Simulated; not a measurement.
# Cl on GdB2 (100)

Method: DFT PBE+U, scalar-relativistic, plane waves, PAW.

**1. Starting point**

Symmetry: P6/mmm, No. 191, hexagonal system. Conventional cell: a = 3.309 Å, b = 3.309 Å, c = 3.959 Å, α = 90.00°, β = 90.00°, γ = 120.00°. Around Gd (site symmetry 6/mmm) lie 12 B at 2.75 Å. B (site symmetry -6m2) is surrounded by 3 B at 1.91 Å and 6 Gd at 2.75 Å.

As a file:

```xyz
3
Lattice="3.3086 0.0000 0.0000 -1.6543 2.8653 0.0000 0.0000 0.0000 3.9586" Properties=species:S:1:pos:R:3 pbc="T T T"
Gd    0.0000    0.0000    0.0000
B     0.0000    1.9102    1.9793
B     1.6543    0.9551    1.9793
```

It is the result of an earlier relaxation at this level (volume 12.51 Å³/atom; gap on the mesh: none (metal), site moments up to 7.1 μB).

**2. Seeding the f shells in the cell of the plane**

input.yaml

```yaml
crystal:
  lattice:
    - [3.3085616468, 0.0, 0.0]
    - [0.0, 3.9586319204, 0.0]
    - [1.6542808234, 0.0, 2.8652984361]
  atoms:
    - { symbol: Gd, position: [0.0, 0.0, 0.0], spin: 7.78 }
    - { symbol: B, position: [0.3333333333, 0.5, 0.3333333333] }
    - { symbol: B, position: [0.6666666667, 0.5, 0.6666666667] }
basis:
  ecutwfc: 420
kpoints:
  mp_grid: { grid: [5, 4, 5] }
hamiltonian:
  xc: pbe
  hubbard: { sites: [{ species: Gd, l: f, u_eff: 6.0 }] }
scf:
  occupations: { method: gaussian, width: 0.1 }
output:
  forces: true
  stress: true
  eigenvalues: true
  hubbard: { sites: [{ species: Gd, l: f }] }
  populations: true
magnetization:
  spin_polarized: true
```

Run with:

```bash
dft run input.yaml --threads 4 --pin off --max-ram 10240MiB --backend cpu --events-out ev --progress --plain --runs-dir out
```

Q: Estimate wall time and peak memory on 4 threads of Intel Xeon Platinum 8488C (Sapphire Rapids), shared host.

About 1.3 s, with a peak of 0.43 GiB.
